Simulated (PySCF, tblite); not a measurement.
# C₆H₇BrOSi₂: geometry, infrared bands and NMR shifts

Aim: predict the infrared bands and NMR shifts of C₆H₇BrOSi₂ (`C#C[Si@H](Br)[SiH2]c1ccco1`).

Programs: tblite 0.8.0 and PySCF 2.14.0, with density-fitted response routines of our own. Each step states its level of theory. These are calculated values for one molecule in the gas phase, unless marked as measured. Atoms are numbered from 0 throughout.

### 1 Starting geometry

17 atoms, charge 0, multiplicity 1; geometry from: force field or distance geometry start.

Bonds of the start (Å): C0–C1 1.22, C1–Si2 1.86, Si2–Br3 2.22, Si2–Si4 2.31, Si4–C5 1.87, C5–C6 1.39, C6–C7 1.41, C7–C8 1.37, C8–O9 1.35, O9–C5 1.37, C0–H10 1.05, Si2–H11 1.49, Si4–H12 1.49, Si4–H13 1.48, C6–H14 1.09, C7–H15 1.09, C8–H16 1.08.

### 2 Optimising the geometry with GFN2-xTB

The job: settings as JSON, then the geometry in Å.

```
{"job": {"kind": "relax", "xc": "GFN2-xTB", "basis": "xTB"}, "charge": 0, "multiplicity": 1}
C      4.867100    -0.080900     0.204500
C      3.702500     0.268300     0.170000
Si     1.921900     0.806900     0.146900
Br     1.578900     2.117500     1.908500
Si     0.526900    -1.034200     0.236200
C     -1.241200    -0.436900     0.206700
C     -2.282300    -0.482400     1.120100
C     -3.390500     0.156700     0.532400
C     -2.976800     0.552900    -0.714300
O     -1.691700     0.208200    -0.915400
H      5.879500    -0.376600     0.228600
H      1.667100     1.621800    -1.077700
H      0.759400    -1.944200    -0.916200
H      0.760200    -1.819300     1.473500
H     -2.244600    -0.923200     2.111300
H     -4.382600     0.298800     0.964700
H     -3.460800     1.078500    -1.530000
```

Started as:

```bash
> OMP_NUM_THREADS=1 python probes_run.py task.json out
```

One launch serves the whole session: the jobs run in the order shown.

Standard output:

```text
step      E/eV     max force
  0    -760.90001    1.354
  1    -760.91184    3.062
  2    -760.95805    0.740
  3    -760.97195    0.399
  4    -760.97977    0.238
  5    -760.98838    0.263
  6    -760.99396    0.200
  7    -760.99918    0.182
  8    -761.00227    0.157
  9    -761.00463    0.127
 10    -761.00655    0.142
 11    -761.00817    0.121
 12    -761.00926    0.081
 13    -761.01005    0.057
 14    -761.01069    0.071
 15    -761.01122    0.066
 16    -761.01161    0.045
 17    -761.01190    0.038
 18    -761.01212    0.041
 19    -761.01229    0.042
 20    -761.01239    0.027
 21    -761.01243    0.017
 22    -761.01247    0.018
 23    -761.01254    0.027
 24    -761.01263    0.033
 25    -761.01276    0.032
 26    -761.01288    0.026
 27    -761.01297    0.021
 28    -761.01302    0.016
 29    -761.01306    0.015
 30    -761.01309    0.014
 31    -761.01312    0.012
 32    -761.01315    0.017
 33    -761.01318    0.019
 34    -761.01322    0.015
 35    -761.01326    0.015
 36    -761.01329    0.010
```

Hardware: 1 thread of Arm Neoverse N1, shared host.

Relaxation path: (not every step is listed)

```
step  energy from step 0 (eV)  largest force (eV/Å)
   0                   0.0000                1.3536
   1                  -0.0118                3.0617
   2                  -0.0580                0.7395
   3                  -0.0719                0.3987
   4                  -0.0798                0.2375
   5                  -0.0884                0.2630
   6                  -0.0940                0.1999
   7                  -0.0992                0.1817
   8                  -0.1023                0.1566
  10                  -0.1065                0.1423
  12                  -0.1093                0.0812
  14                  -0.1107                0.0714
  16                  -0.1116                0.0448
  18                  -0.1121                0.0406
  20                  -0.1124                0.0267
  22                  -0.1125                0.0185
  24                  -0.1126                0.0333
  26                  -0.1129                0.0261
  28                  -0.1130                0.0163
  30                  -0.1131                0.0143
  31                  -0.1131                0.0116
  32                  -0.1131                0.0168
  33                  -0.1132                0.0191
  34                  -0.1132                0.0153
  35                  -0.1132                0.0150
  36                  -0.1133                0.0100
```

Distances of close pairs at the start and the end, largest changes first:

```
   bond  before (Å)  after (Å)  change (Å)
Si2–Br3       2.222      2.261      +0.038
Si2–H11       1.493      1.463      -0.030
 C7–H15       1.091      1.071      -0.021
Si4–H12       1.487      1.467      -0.020
Si4–H13       1.484      1.465      -0.019
  C5–C6       1.386      1.369      -0.017
 C6–H14       1.085      1.071      -0.014
  C0–C1       1.216      1.202      -0.014
```

The end geometry stands in the next job.

### 3 Infrared spectrum with GFN2-xTB

The job: settings as JSON, then the geometry in Å.

```
{"job": {"kind": "ir", "xc": "GFN2-xTB", "basis": "xTB"}, "charge": 0, "multiplicity": 1}
C      4.844909    -0.047785     0.204740
C      3.691241     0.282920     0.129561
Si     1.906817     0.762699     0.078016
Br     1.666838     2.116654     1.872429
Si     0.499852    -1.073811     0.242257
C     -1.268732    -0.471755     0.220701
C     -2.293930    -0.500848     1.127315
C     -3.388127     0.158798     0.525366
C     -2.954988     0.548175    -0.704859
O     -1.682211     0.177668    -0.899534
H      5.856621    -0.332024     0.260628
H      1.753813     1.706824    -1.029414
H      0.735467    -1.948897    -0.911319
H      0.688059    -1.822339     1.486909
H     -2.261633    -0.940037     2.103714
H     -4.359292     0.321560     0.945716
H     -3.441701     1.074229    -1.502463
```

Standard output:

```text
mode    cm-1     km/mol
  1      -7.8      0.73
  2       1.6      0.79
  3      33.4      0.46
  4      71.2      0.79
  5      92.8      3.35
  6     107.1      4.00
  7     167.3      0.85
  8     203.6      8.85
  9     237.3     21.27
 10     258.8     23.53
 11     334.6     45.14
 12     414.6     26.10
 13     443.7     12.70
 14     497.1      7.23
 15     569.7     18.99
 16     583.4     12.37
 17     592.6    401.97
 18     615.6      2.08
 19     651.3    247.16
 20     675.5    179.14
 21     682.9     82.44
 22     687.9    153.53
 23     708.5     17.15
 24     766.0    228.87
 25     772.3     11.44
 26     824.0      5.18
 27     850.8      0.11
 28     859.0      1.41
 29     908.1      6.34
 30    1040.3     33.53
 31    1093.5      6.42
 32    1113.8      6.86
 33    1181.8     45.20
 34    1212.7      5.00
 35    1362.7      3.87
 36    1438.9     27.25
 37    1556.7     18.64
 38    2201.7     44.09
 39    2223.2    330.56
 40    2239.2     23.52
 41    2254.9    431.12
 42    3164.7      5.23
 43    3177.2     18.20
 44    3188.6     20.33
 45    3355.2      0.14
```

The strongest bands and the atoms that carry them (share of the mass-weighted mode):

```
cm⁻¹  km/mol                        atoms
 593   402.0                     H11 64 %
 651   247.2                     H11 63 %
 676   179.1            H10 63 %, C0 12 %
 683    82.4  H10 38 %, C0 19 %, Si2 18 %
 688   153.5  H10 49 %, H11 22 %, C0 10 %
 766   228.9           H13 48 %, H12 45 %
2223   330.6                     H12 97 %
2255   431.1           H13 69 %, H11 28 %
```

### 4 NMR shieldings: PBE0/pcSseg-1

The job, as its differences from that of step 3:

```diff
@@ -1,2 +1,2 @@
-{"job": {"kind": "ir", "xc": "GFN2-xTB", "basis": "xTB"}, "charge": 0, "multiplicity": 1}
+{"job": {"kind": "nmr", "xc": "PBE0", "basis": "pcSseg-1"}, "charge": 0, "multiplicity": 1}
 C      4.844909    -0.047785     0.204740
```

Method: GIAO PBE0/pcSseg-1 NMR shielding, non-relativistic, gas phase.

Standard output:

```text
coarse grid: 73720 points
cycle   1  E = -3459.8677796606  dE =  3.282e-01  |g| = 8.587e-01  |ddm| = 4.168e+00
cycle   2  E = -3459.8530756641  dE =  1.470e-02  |g| = 6.917e-01  |ddm| = 1.196e+00
cycle   3  E = -3459.9397747981  dE = -8.670e-02  |g| = 2.110e-01  |ddm| = 7.163e-01
cycle   4  E = -3459.9479657339  dE = -8.191e-03  |g| = 5.203e-02  |ddm| = 1.484e-01
cycle   5  E = -3459.9483616222  dE = -3.959e-04  |g| = 1.851e-02  |ddm| = 4.995e-02
cycle   6  E = -3459.9484306212  dE = -6.900e-05  |g| = 7.598e-03  |ddm| = 1.966e-02
cycle   7  E = -3459.9484444441  dE = -1.382e-05  |g| = 1.789e-03  |ddm| = 6.546e-03
cycle   8  E = -3459.9484449966  dE = -5.525e-07  |g| = 8.807e-04  |ddm| = 1.722e-03
final grid: 152992 points
cycle   9  E = -3459.9484454749  dE =  5.454e-07  |g| = 1.775e-03  |ddm| = 2.824e-03
cycle  10  E = -3459.9484426966  dE =  2.778e-06  |g| = 3.779e-03  |ddm| = 4.035e-03
cycle  11  E = -3459.9484462478  dE = -3.551e-06  |g| = 2.716e-04  |ddm| = 2.694e-03
cycle  12  E = -3459.9484462660  dE = -1.815e-08  |g| = 4.078e-05  |ddm| = 2.450e-04
cycle  13  E = -3459.9484462664  dE = -3.693e-10  |g| = 7.240e-06  |ddm| = 3.635e-05
converged SCF energy = -3459.9484462664

GIAO shielding tensors (ppm)
atom      isotropic    diamagn.    paramagn.     s11        s22        s33       span
  0 C       78.632     258.724    -180.091     -1.301      4.261    232.938    234.239
  1 C       98.558     259.099    -160.541     -5.203      8.905    291.971    297.174
  2 Si     384.530     876.803    -492.274    334.358    385.608    433.623     99.265
  3 Br    2697.738    3124.508    -426.770   2463.746   2762.927   2866.542    402.796
  4 Si     430.942     881.151    -450.209    414.171    421.170    457.484     43.313
  5 C       37.094     257.544    -220.450    -32.556     35.320    108.519    141.075
  6 C       54.138     254.388    -200.250    -49.163     56.933    154.644    203.807
  7 C       69.420     259.684    -190.264    -17.867     63.435    162.692    180.559
  8 C       31.528     249.022    -217.494    -48.329     35.692    107.222    155.551
  9 O       14.257     397.481    -383.223   -127.449    -85.920    256.141    383.589
 10 H       29.341      32.049      -2.708     24.460     24.508     39.056     14.596
 11 H       25.859      27.611      -1.752     22.890     23.132     31.556      8.665
 12 H       26.964      28.852      -1.887     23.366     25.282     32.245      8.878
 13 H       27.162      29.544      -2.382     23.902     26.021     31.562      7.660
 14 H       24.459      32.443      -7.984     22.495     23.219     27.665      5.170
 15 H       24.993      30.551      -5.558     23.053     25.477     26.449      3.397
 16 H       23.809      29.021      -5.213     21.006     24.424     25.995      4.989
```

It took 1.8 min on 1 thread of Arm Neoverse N1, shared host; peak memory 1.1 GiB.

The references, computed at this level on geometries of the same kind, shield at (ppm): ¹H TMS 31.72, ¹³C TMS 186.9, ²⁹Si TMS 349.2, ¹⁷O H2O 336.1, ⁷⁹Br HBr 2622. Their shielding less the atom's gives the shift. The references are single molecules in the gas phase, so shifts against H2O, NH3, PH3, H3PO4 or CFCl3 are not on the usual liquid scales and can be off by tens of ppm.

```
atoms                                          environment  σ (ppm)  δ (ppm)  δ scaled to CDCl3
   C8                  aromatic CH next to the ring oxygen     31.5    155.4              149.8
   C5  substituted aromatic carbon next to the ring oxygen     37.1    149.8              144.3
   C6                                          aromatic CH     54.1    132.8              127.7
   C7                                          aromatic CH     69.4    117.5              112.8
   C0                               terminal alkyne carbon     78.6    108.3              103.8
   C1                                        alkyne carbon     98.6     88.4               84.3
  H16   hydrogen on an aromatic CH next to the ring oxygen    23.81     7.91               7.56
  H14                           hydrogen on an aromatic CH    24.46     7.26               6.95
  H15                           hydrogen on an aromatic CH    24.99     6.72               6.44
  H11            hydrogen on a silicon bonded to C, Br, Si    25.86     5.86                  –
  H12                hydrogen on a silicon bonded to C, Si    26.96     4.75                  –
  H13                hydrogen on a silicon bonded to C, Si    27.16     4.56                  –
  H10                 hydrogen on a terminal alkyne carbon    29.34     2.38               2.35
  Si2                       silicon bonded to C, Br, Si, H    384.5    -35.4                  –
  Si4                         silicon bonded to C, Si, 2 H    430.9    -81.8                  –
  Br3                                 bromine bonded to Si     2698      -76                  –
   O9                                 aromatic ring oxygen     14.3    321.8                  –
```

The scaled column applies a straight-line fit of computed shieldings to shifts measured in CDCl3, with any fitted terms for Cl, Br or S neighbours (root-mean-square error 0.16 ppm for H, 1.9 ppm for C).

The run also stored atomic charges by several schemes (e):

```
atoms  Mulliken    IAO  Hirshfeld  ESP fit
   C0     -0.19  -0.17      -0.07    -0.38
   C1     -0.18  -0.33      -0.17    -0.03
  Si2      0.64   0.59       0.28     0.12
  Br3     -0.37  -0.27      -0.13    -0.15
  Si4      0.42   0.49       0.25     0.28
   C5     -0.08  -0.13      -0.05    -0.04
   C6     -0.12  -0.20      -0.08    -0.19
   C7     -0.16  -0.22      -0.09    -0.24
   C8      0.17   0.02       0.02    -0.05
   O9     -0.38  -0.23      -0.06    -0.10
```

Mayer bond orders: C0–C1 2.55, C1–Si2 0.91, Si2–Br3 0.89, Si2–Si4 0.88, Si4–C5 0.87, C5–C6 1.56, C6–C7 1.28, C7–C8 1.58, C8–O9 1.10, O9–C5 1.00.

Ring of atoms C5, C6, C7, C8, O9: NICS(0) -11.7, NICS(1) -10.7, NICS(1)zz -27.9 ppm (means of both faces).

### 5 Outcome

```
                                 quantity                                         value
strongest single infrared mode (GFN2-xTB)                         2255 cm⁻¹, 431 km/mol
             zero-point energy (GFN2-xTB)                                 64.9 kcal/mol
   ¹³C shifts against TMS (PBE0/pcSseg-1)   155.4, 149.8, 132.8, 117.5, 108.3, 88.4 ppm
    ¹H shifts against TMS (PBE0/pcSseg-1)  7.91, 7.26, 6.72, 5.86, 4.75, 4.56, 2.38 ppm
  ²⁹Si shifts against TMS (PBE0/pcSseg-1)                              -35.4, -81.8 ppm
  ⁷⁹Br shifts against HBr (PBE0/pcSseg-1)                                       -76 ppm
   ¹⁷O shifts against H2O (PBE0/pcSseg-1)                                     321.8 ppm
```

**Reading.** Over 36 steps the energy fell by 0.113 eV; of the close pairs, Si2–Br3 changed most, 2.222 to 2.261 Å. The lowest mode is slightly imaginary (8i cm⁻¹), a soft motion within the noise of the Hessian, so the minimum is not strictly shown. The strongest single mode, at 2255 cm⁻¹, moves mainly H13. Unscaled tight-binding wavenumbers are off by several per cent, some by more. Its intensities can rank the bands wrongly. NICS(1)zz of -28 ppm above the planar ring from C5 marks a diatropic (aromatic) ring current. Spin-orbit coupling is left out, which matters for shieldings and couplings at and beside the heavy atoms.
